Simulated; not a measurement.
# ThSb (rocksalt): from the first guess to the electronic structure

Task: find the zero-pressure cell of ThSb (rocksalt) and describe its electrons.

Method: DFT PBE, scalar-relativistic, plane waves, PAW.

### 1 The structure to begin with

It takes space group Fm-3m (No. 225, cubic). The conventional cell has a = 6.482 Å, b = 6.482 Å, c = 6.482 Å, α = 90.00°, β = 90.00°, γ = 90.00°. Th (site symmetry m-3m) has 6 Sb at 3.24 Å as nearest neighbours. Sb (site symmetry m-3m) has 6 Th at 3.24 Å as nearest neighbours.

As a file:

```cif
data_structure
_symmetry_space_group_name_H-M 'Fm-3m'
_symmetry_Int_Tables_number 225
_cell_length_a 6.4822
_cell_length_b 6.4822
_cell_length_c 6.4822
_cell_angle_alpha 90.000
_cell_angle_beta 90.000
_cell_angle_gamma 90.000
_cell_volume 272.37
loop_
_atom_site_label
_atom_site_type_symbol
_atom_site_symmetry_multiplicity
_atom_site_Wyckoff_symbol
_atom_site_fract_x
_atom_site_fract_y
_atom_site_fract_z
_atom_site_occupancy
Th1 Th 4 b 0.50000 0.00000 0.00000 1
Sb1 Sb 4 a 0.00000 0.00000 0.00000 1
```

### 2 The first run

File input.yaml:

```yaml
crystal:
  lattice:
    - [0.0, 3.2410867411, 3.2410867411]
    - [3.2410867411, 0.0, 3.2410867411]
    - [3.2410867411, 3.2410867411, 0.0]
  atoms:
    - { symbol: Th, position: [0.5, 0.5, 0.5] }
    - { symbol: Sb, position: [0.0, 0.0, 0.0] }
basis:
  ecutwfc: 420
  ecutrho_ratio: 4
kpoints:
  mp_grid: { grid: [10, 10, 10] }
hamiltonian:
  xc: pbe
scf:
  occupations: { method: gaussian, width: 0.05 }
output:
  forces: true
  stress: true
  eigenvalues: true
```

Log, shortened:

```text
Warning: RAYON_NUM_THREADS=2 ignored (pool sized by the plan → 2); use --threads N
[...]
Pseudopotentials: kind: paw
Pseudopotential: Th, paw, valence charge 12, recommended cutoff 420 eV (normal), Th.paw
Pseudopotential: Sb, paw, valence charge 15, recommended cutoff 420 eV (normal), Sb.paw
Functional definition: PBE
[...]
Crystal: 2 atoms, lattice volume = 68.093 Å³
Basis set: ecut = 420 eV, 1363 PW (Γ), exchange–correlation on 64×64×64 points (8 copies of the dense FFT grid, shifted against one another)
Bands: 18, of which v1, the nominal top of the filled ones, is band 14 counted from 1 (13 counted from 0)
Symmetry: 48 space group operations
Space group: Fm-3m (ITA 225), of the structure as read, at distance tolerance 4.1e-5 Å
k-points: 47 of 1000
[...]
SCF iter   1: F=—  HF=-19719.928993 eV  |F-HF|=—  |Δ(HF+E_count)|=         —  Δρ=1.12e-3  dr2=5.33e-4  ethr=1.77e-3  ⟨swp⟩=5.7  Hψ=3744  notcnv=0
[...]
SCF iter   6: F=-19719.927991 eV  HF=-19719.927991 eV  |F-HF|=1.75e-8  |Δ(HF+E_count)|=   6.00e-8  Δρ=6.22e-6  dr2=2.03e-8  ethr=3.70e-10  ⟨swp⟩=6.3  Hψ=3542  notcnv=0
[...]
SCF converged after 6 iterations
Free energy (F): -19719.927991 eV
[...]
E sigma→0 (E₀):  -19719.926915 eV
Entropy (-TS):   -0.002152 eV (-1.076 meV/atom)
Fermi energy:    11.941184 eV
[...]
--- Forces (eV/Å), atoms counted from 1 ---
  atom   1  Th     0.00000000    -0.00000000     0.00000000
  atom   2  Sb    -0.00000000     0.00000000     0.00000000
[...]
--- Stress (GPa, compression-positive) ---
       -3.712003      -0.000000       0.000000
       -0.000000      -3.712003       0.000000
        0.000000      -0.000000      -3.712003
  P = ⅓ Tr σ = -3.7120 GPa (-37.120 kbar)
--- Band table (eV; the first three rows and the last of 47) ---
  k-point 0: bands = ["-28.5423", "-16.7169", "-16.7169", "-16.6800", "-16.6800", "-16.6800", "-6.3178", "-6.3178", "-6.3178", "1.6945", "10.7201", "10.7201", "10.7201", "11.9295", "11.9295", "11.9295", "12.7148", "12.7148"]
[...]
```

Run time: 1.6 s. Hardware: 2 threads of an Arm CPU, shared host; peak memory 0.37 GiB.

Result: volume 34.046 Å³/atom, pressure -3.71 GPa, a metal on this mesh.

### 3 Volume 33.204 Å³/atom

input.yaml: that of step 2 with these lines changed.

```diff
@@ -2,5 +2,5 @@
   lattice:
-    - [0.0, 3.2410867411, 3.2410867411]
-    - [3.2410867411, 0.0, 3.2410867411]
-    - [3.2410867411, 3.2410867411, 0.0]
+    - [0.0, 3.2141277363, 3.2141277363]
+    - [3.2141277363, 0.0, 3.2141277363]
+    - [3.2141277363, 3.2141277363, 0.0]
   atoms:
```

Log, shortened:

```text
Warning: RAYON_NUM_THREADS=2 ignored (pool sized by the plan → 2); use --threads N
[...]
[... 4 set-up lines as earlier in the session ...]
[...]
Crystal: 2 atoms, lattice volume = 66.408 Å³
Basis set: ecut = 420 eV, 1291 PW (Γ), exchange–correlation on 64×64×64 points (8 copies of the dense FFT grid, shifted against one another)
Bands: 18, of which v1, the nominal top of the filled ones, is band 14 counted from 1 (13 counted from 0)
[... 1 set-up line as earlier in the session ...]
Space group: Fm-3m (ITA 225), of the structure as read, at distance tolerance 4.0e-5 Å
k-points: 47 of 1000
[...]
SCF iter   1: F=—  HF=-19719.959694 eV  |F-HF|=—  |Δ(HF+E_count)|=         —  Δρ=1.09e-3  dr2=4.93e-4  ethr=1.77e-3  ⟨swp⟩=5.7  Hψ=3777  notcnv=0
[...]
SCF iter   6: F=-19719.958509 eV  HF=-19719.958509 eV  |F-HF|=1.15e-8  |Δ(HF+E_count)|=   5.38e-8  Δρ=5.14e-6  dr2=1.45e-8  ethr=3.70e-10  ⟨swp⟩=6.3  Hψ=3593  notcnv=0
[...]
SCF converged after 6 iterations
Free energy (F): -19719.958509 eV
[...]
E sigma→0 (E₀):  -19719.957532 eV
Entropy (-TS):   -0.001953 eV (-0.976 meV/atom)
Fermi energy:    12.290375 eV
[...]
--- Forces (eV/Å), atoms counted from 1 ---
  atom   1  Th     0.00000000    -0.00000000     0.00000000
  atom   2  Sb    -0.00000000     0.00000000     0.00000000
[...]
--- Stress (GPa, compression-positive) ---
       -2.052881       0.000000       0.000000
       -0.000000      -2.052881       0.000000
        0.000000      -0.000000      -2.052881
  P = ⅓ Tr σ = -2.0529 GPa (-20.529 kbar)
--- Band table (eV; the first three rows and the last of 47) ---
  k-point 0: bands = ["-28.1075", "-16.3678", "-16.3678", "-16.3281", "-16.3281", "-16.3281", "-5.8951", "-5.8951", "-5.8951", "1.9654", "11.0700", "11.0700", "11.0700", "12.2714", "12.2714", "12.2714", "13.0981", "13.0981"]
[...]
```

Run time: 1.5 s. Hardware: 2 threads of an Arm CPU, shared host; peak memory 0.37 GiB.

This gives: volume 33.204 Å³/atom, pressure -2.05 GPa, metallic.

### 4 Volume 32.302 Å³/atom

input.yaml: that of step 3 with these lines changed.

```diff
@@ -2,5 +2,5 @@
   lattice:
-    - [0.0, 3.2141277363, 3.2141277363]
-    - [3.2141277363, 0.0, 3.2141277363]
-    - [3.2141277363, 3.2141277363, 0.0]
+    - [0.0, 3.1847555433, 3.1847555433]
+    - [3.1847555433, 0.0, 3.1847555433]
+    - [3.1847555433, 3.1847555433, 0.0]
   atoms:
```

Log, shortened:

```text
Warning: RAYON_NUM_THREADS=2 ignored (pool sized by the plan → 2); use --threads N
[...]
[... 4 set-up lines as earlier in the session ...]
[...]
Crystal: 2 atoms, lattice volume = 64.604 Å³
Basis set: ecut = 420 eV, 1243 PW (Γ), exchange–correlation on 64×64×64 points (8 copies of the dense FFT grid, shifted against one another)
Bands: 18, of which v1, the nominal top of the filled ones, is band 14 counted from 1 (13 counted from 0)
[... 2 set-up lines as earlier in the session ...]
k-points: 47 of 1000
[...]
SCF iter   1: F=—  HF=-19719.971498 eV  |F-HF|=—  |Δ(HF+E_count)|=         —  Δρ=1.05e-3  dr2=4.98e-4  ethr=1.77e-3  ⟨swp⟩=5.7  Hψ=3756  notcnv=0
[...]
SCF iter   6: F=-19719.970337 eV  HF=-19719.970337 eV  |F-HF|=8.86e-8  |Δ(HF+E_count)|=   9.19e-7  Δρ=1.51e-5  dr2=8.37e-8  ethr=3.70e-10  ⟨swp⟩=5.0  Hψ=4100  notcnv=0
[...]
SCF converged after 6 iterations
Free energy (F): -19719.970337 eV
[...]
E sigma→0 (E₀):  -19719.969464 eV
Entropy (-TS):   -0.001746 eV (-0.873 meV/atom)
Fermi energy:    12.681905 eV
[...]
--- Forces (eV/Å), atoms counted from 1 ---
  atom   1  Th     0.00000000    -0.00000000     0.00000000
  atom   2  Sb    -0.00000000     0.00000000     0.00000000
[...]
--- Stress (GPa, compression-positive) ---
        0.004534       0.000000      -0.000000
        0.000000       0.004534      -0.000000
       -0.000000      -0.000000       0.004534
  P = ⅓ Tr σ = 0.0045 GPa (0.045 kbar)
--- Band table (eV; the first three rows and the last of 47) ---
  k-point 0: bands = ["-27.6194", "-15.9775", "-15.9775", "-15.9346", "-15.9346", "-15.9346", "-5.4209", "-5.4209", "-5.4209", "2.2710", "11.4638", "11.4638", "11.4638", "12.6551", "12.6551", "12.6551", "13.5295", "13.5295"]
[...]
```

It took 1.5 s on 2 threads of an Arm CPU, shared host; peak memory 0.37 GiB.

Result: volume 32.302 Å³/atom, pressure 0.00 GPa, no gap.

### 5 The way to zero pressure

| step | level | mesh | relaxed | volume (Å³/atom) | pressure (GPa) |
| --- | --- | --- | --- | --- | --- |
| 2 | PBE | 10×10×10 | nothing | 34.046 | -3.71 |
| 3 | PBE | 10×10×10 | nothing | 33.204 | -2.05 |
| 4 | PBE | 10×10×10 | nothing | 32.302 | 0.00 |

How the cell compares, before and after:

| cell as typed | before | after | change |
| --- | --- | --- | --- |
| a (Å) | 4.584 | 4.504 | -1.7 % |
| b (Å) | 4.584 | 4.504 | -1.7 % |
| c (Å) | 4.584 | 4.504 | -1.7 % |
| volume (Å³/atom) | 34.046 | 32.302 | -5.1 % |
| shortest distance (Å) | 3.241 | 3.185 | -1.7 % |
| space group | Fm-3m | Fm-3m | same |

### 6 Bands and density of states at the final cell

input.yaml: that of step 4 with these lines changed.

```diff
@@ -13,2 +13,7 @@
   mp_grid: { grid: [10, 10, 10] }
+  band_path:
+    path:
+      - [[0.0, 0.0, 0.0], [0.5, 0.0, 0.5], [0.625, 0.25, 0.625]]
+      - [[0.375, 0.375, 0.75], [0.0, 0.0, 0.0], [0.5, 0.5, 0.5], [0.5, 0.25, 0.75], [0.5, 0.0, 0.5]]
+    npoints: 14
 hamiltonian:
@@ -21 +26,5 @@
   eigenvalues: true
+  populations: true
+  hubbard: { sites: [{ species: Th, l: f }] }
+  dos: { projected: true, de: 0.02, nscf_kmesh: { grid: [15, 15, 15] } }
+  bader: true
```

Log:

```text
Warning: RAYON_NUM_THREADS=2 ignored (pool sized by the plan → 2); use --threads N
Th: projections on atomic orbitals take those of the free atom [Xe 4f14 5d10] 5f0 6s2 6p6 6d2 7s2, of charge +0.00 (hamiltonian.pseudopotentials.projection_atoms); the dataset's partial waves leave at most 9.8e-5 of an orbital's norm unspanned inside its sphere
Engine: dft, aarch64-unknown-linux-gnu
[... 4 set-up lines as earlier in the session ...]
  parameter kappa = 0.804
  parameter beta = 0.06672455060314922
  exchange = pbe_x(kappa = kappa, mu = beta*pi^2/3)
  correlation = pbe_c(beta = beta)
Crystal: 2 atoms, lattice volume = 64.604 Å³
Basis set: ecut = 420 eV, 1243 PW (Γ), exchange–correlation on 64×64×64 points (8 copies of the dense FFT grid, shifted against one another)
Bands: 18, of which v1, the nominal top of the filled ones, is band 14 counted from 1 (13 counted from 0)
[... 2 set-up lines as earlier in the session ...]
k-points: 47 of 1000
Non-local potential: Th, projectors of the file, l = 0: 3, l = 1: 2, l = 2: 2, l = 3: 3
Non-local potential: Sb, projectors of the file, l = 0: 2, l = 1: 2, l = 2: 2, l = 3: 2
PAW form: soft (Blöchl's): semilocal exchange-correlation on the pseudo side does not see the compensation charge
PAW one-centre angular grid: Th, 590 points (default); XC on 64 Gauss nodes
PAW one-centre angular grid: Sb, 590 points (default); XC on 64 Gauss nodes
Initial density: superposition of atomic densities (neutral atoms: chi_scale 0, normalization atom), corrected by the library's trained network
Initial wavefunctions: pseudopotential atomic-orbital guess
Functional: x = pbe(κ = 0.804, μ = 0.2195149727645171), c = pbe(β = 0.06672455060314922)
SCF iter   1: F=—  HF=-19719.971498 eV  |F-HF|=—  |Δ(HF+E_count)|=         —  Δρ=1.05e-3  dr2=4.98e-4  ethr=1.77e-3  ⟨swp⟩=5.7  Hψ=3756  notcnv=0
preconditioner: auto → none  [insulator: Δε(μ)=0.062 eV  Ē_g=5.104 eV  σ=0.050 eV  W_gap=0.51  n_scr=14 (ndim 8)  ℏωp=13.9 eV  f_vac=0.000  D(μ)=1.40/eV (n_scr^D=14)  ε∞_Penn≈8.4]
SCF iter   2: F=—  HF=-19719.970333 eV  |F-HF|=—  |Δ(HF+E_count)|=   1.17e-3  Δρ=6.04e-4  dr2=2.16e-4  ethr=1.84e-6  ⟨swp⟩=2.6  Hψ=2097  notcnv=0  defer=8
SCF iter   3: F=—  HF=-19719.970298 eV  |F-HF|=—  |Δ(HF+E_count)|=   3.58e-5  Δρ=3.34e-4  dr2=2.44e-5  ethr=7.98e-7  ⟨swp⟩=3.0  Hψ=1494  notcnv=0  defer=8
SCF iter   4: F=—  HF=-19719.970342 eV  |F-HF|=—  |Δ(HF+E_count)|=   4.45e-5  Δρ=1.43e-4  dr2=8.83e-6  ethr=9.02e-8  ⟨swp⟩=2.0  Hψ=1427  notcnv=0  defer=8
SCF iter   5: F=—  HF=-19719.970338 eV  |F-HF|=—  |Δ(HF+E_count)|=   4.51e-6  Δρ=6.11e-5  dr2=1.73e-6  ethr=3.27e-8  ⟨swp⟩=2.4  Hψ=1544  notcnv=0  defer=8
SCF iter   6: F=-19719.970337 eV  HF=-19719.970337 eV  |F-HF|=8.86e-8  |Δ(HF+E_count)|=   9.19e-7  Δρ=1.51e-5  dr2=8.37e-8  ethr=3.70e-10  ⟨swp⟩=5.0  Hψ=4100  notcnv=0
SCF 1 converged in 6 iterations: F = -19719.970337 eV  dr2 = 8.37e-8
NSCF: frozen V_eff on 86 k-points
NSCF: frozen V_eff on 120 k-points
SCF converged after 6 iterations
Free energy (F): -19719.970337 eV
Harris-Foulkes:  -19719.970337 eV  (|F-HF|=8.86e-8)
Internal energy: -19719.968591 eV  (E = F + TS)
E sigma→0 (E₀):  -19719.969464 eV
Entropy (-TS):   -0.001746 eV (-0.873 meV/atom)
Fermi energy:    12.681905 eV
--- Per-component energies (eV) ---
  E_band       = -170.064506
  E_kinetic    = 432.052353
  E_local      = -2025.229373  (includes V_loc(G=0)·N_el)
  E_nonlocal   = 522.899557
  E_hartree    = 859.243402
  E_xc         = -526.779507
  E_vxc        = -273.267363  (∫ρ·V_xc dr)
  E_paw        = -16626.357290  (= ΣΔE_a)
  E_vpaw       = -544.992531  (= ΣTr[D̂ρ^β])
  E_aug_tail   = -0.000002  (compensation charges beyond the density's cutoff)
  E_ewald      = -2355.797731
  E_smearing   = -0.001746  (= −TS)
  E_closure    = 0.000000  (closes the sum)
  Σ components = -19719.970337   (vs F -19719.970337, Δ=0.00e0)
--- Forces (eV/Å), atoms counted from 1 ---
  atom   1  Th     0.00000000    -0.00000000    -0.00000000
  atom   2  Sb    -0.00000000     0.00000000     0.00000000
  max |Σ_I F_I| component: 3.12e-29 eV/Å
--- Stress (GPa, compression-positive) ---
        0.004534      -0.000000      -0.000000
        0.000000       0.004534       0.000000
        0.000000       0.000000       0.004534
  P = ⅓ Tr σ = 0.0045 GPa (0.045 kbar)
--- Band table (eV; the first three rows and the last of 47) ---
  k-point 0: bands = ["-27.6194", "-15.9775", "-15.9775", "-15.9346", "-15.9346", "-15.9346", "-5.4209", "-5.4209", "-5.4209", "2.2710", "11.4638", "11.4638", "11.4638", "12.6551", "12.6551", "12.6551", "13.5295", "13.5295"]
  k-point 1: bands = ["-27.6182", "-15.9779", "-15.9779", "-15.9345", "-15.9344", "-15.9344", "-5.4668", "-5.4212", "-5.4212", "2.4134", "10.9159", "11.1548", "11.1548", "12.6412", "12.7768", "12.7768", "13.7306", "13.7306"]
  k-point 2: bands = ["-27.6153", "-15.9790", "-15.9790", "-15.9344", "-15.9339", "-15.9339", "-5.5824", "-5.4220", "-5.4220", "2.8036", "9.8831", "10.5916", "10.5916", "12.6431", "13.0617", "13.0617", "14.0089", "14.0089"]
  k-point 46: bands = ["-27.6047", "-15.9790", "-15.9728", "-15.9341", "-15.9324", "-15.9304", "-5.6791", "-5.6191", "-5.5611", "3.3877", "9.5331", "10.1886", "10.2550", "12.7380", "13.4648", "14.0210", "14.0683", "14.1624"]
--- Löwdin populations: 2 sites ---
  site symbol       q [e]
     0     Th     11.8789
     1     Sb     15.0668
  spilling = 0.002010 (of n_electrons = 27.000000)
--- Bader charges: 2 sites ---
  site symbol  charge [e]  shift [e]
     0     Th      1.5705     0.0000
     1     Sb     -1.5705     0.0000
  estimated error of the sums over rays = 4.8e-4 e
--- Occupation matrices: 1 shell (Löwdin-built; ε = 2.00e-2, provisional) ---
  Th0 f_5F: site group Oh (m-3m)
  Th0 f_5F -      Tr n = 0.2729  λ = 0.022 0.030 0.030 0.030 0.054 0.054 0.054  [4× z(x2-y2) 0.25 (T2u 0.75) T2u(0.75) | 3× z3 0.33 (T1u 1.00) T1u(1.00)]
  Tr n, λ and their labels are of the run-group-symmetrised matrices; stabiliser: 96 of 96 elements of G0×{1,Θ} (closed), max defect 2.4e-16 at τ = 4.2e-3
```

It took 10 s on 2 threads of an Arm CPU, shared host; peak memory 0.38 GiB.

Read off: volume 32.302 Å³/atom, pressure 0.00 GPa, metallic.

From the band file, the three levels under and over the Fermi level at the path's corners (eV, zero at the Fermi level):

```csv
point,filled,empty
Γ,-0.03 -0.03 -0.03,
X,-1.73 -1.47 -1.47,
U,-2.50 -2.27 -0.44,
K,-2.50 -2.27 -0.44,
L,-4.92 -3.02 -3.02,0.64
W,-3.29 -2.48 -2.48,0.46 0.46
```

Empty levels over 0.8 eV are left out.

Bands that cross the Fermi level on the path (counted from 0), with the number of crossings: 13: 4, 14: 3, 15: 3.

States per cell in windows of 1 eV (zero at the Fermi level), total and by projection:

```
from  to  total  Sb 5p  Th 6d  Th 5f
  -7  -6   0.00   0.00   0.00   0.00
  -6  -5   0.00   0.00   0.00   0.00
  -5  -4   0.53   0.26   0.14   0.01
  -4  -3   1.19   0.63   0.28   0.04
  -3  -2   3.50   1.94   1.29   0.12
  -2  -1   0.85   0.44   0.26   0.12
  -1   0   0.84   0.11   0.49   0.21
```


### 7 Outcome

```
                 quantity                                                                      value
              space group                                                            Fm-3m (No. 225)
        conventional cell  a = 6.370 Å, b = 6.370 Å, c = 6.370 Å, α = 90.00°, β = 90.00°, γ = 90.00°
                   volume                                                             32.302 Å³/atom
                 pressure                                                                   0.00 GPa
                      gap                                                               none (metal)
states at the Fermi level                                                        1.7 per eV per cell
            Bader charges                                                       Th +1.57; Sb -1.57 e
```

What this shows: Over the 3 runs shown the cell moved from 34.05 to 32.30 Å³/atom, a change of -5.1 %, where the pressure is zero within 0.01 GPa. It comes out metallic; the largest share of the states at the Fermi level is Th 6d (54 % of the projected weight, then Th 5f with 36 %). Th gives up the most charge, +1.57 e by Bader's partition. For elements this heavy, spin–orbit coupling would shift levels and gaps; it isn't included here.
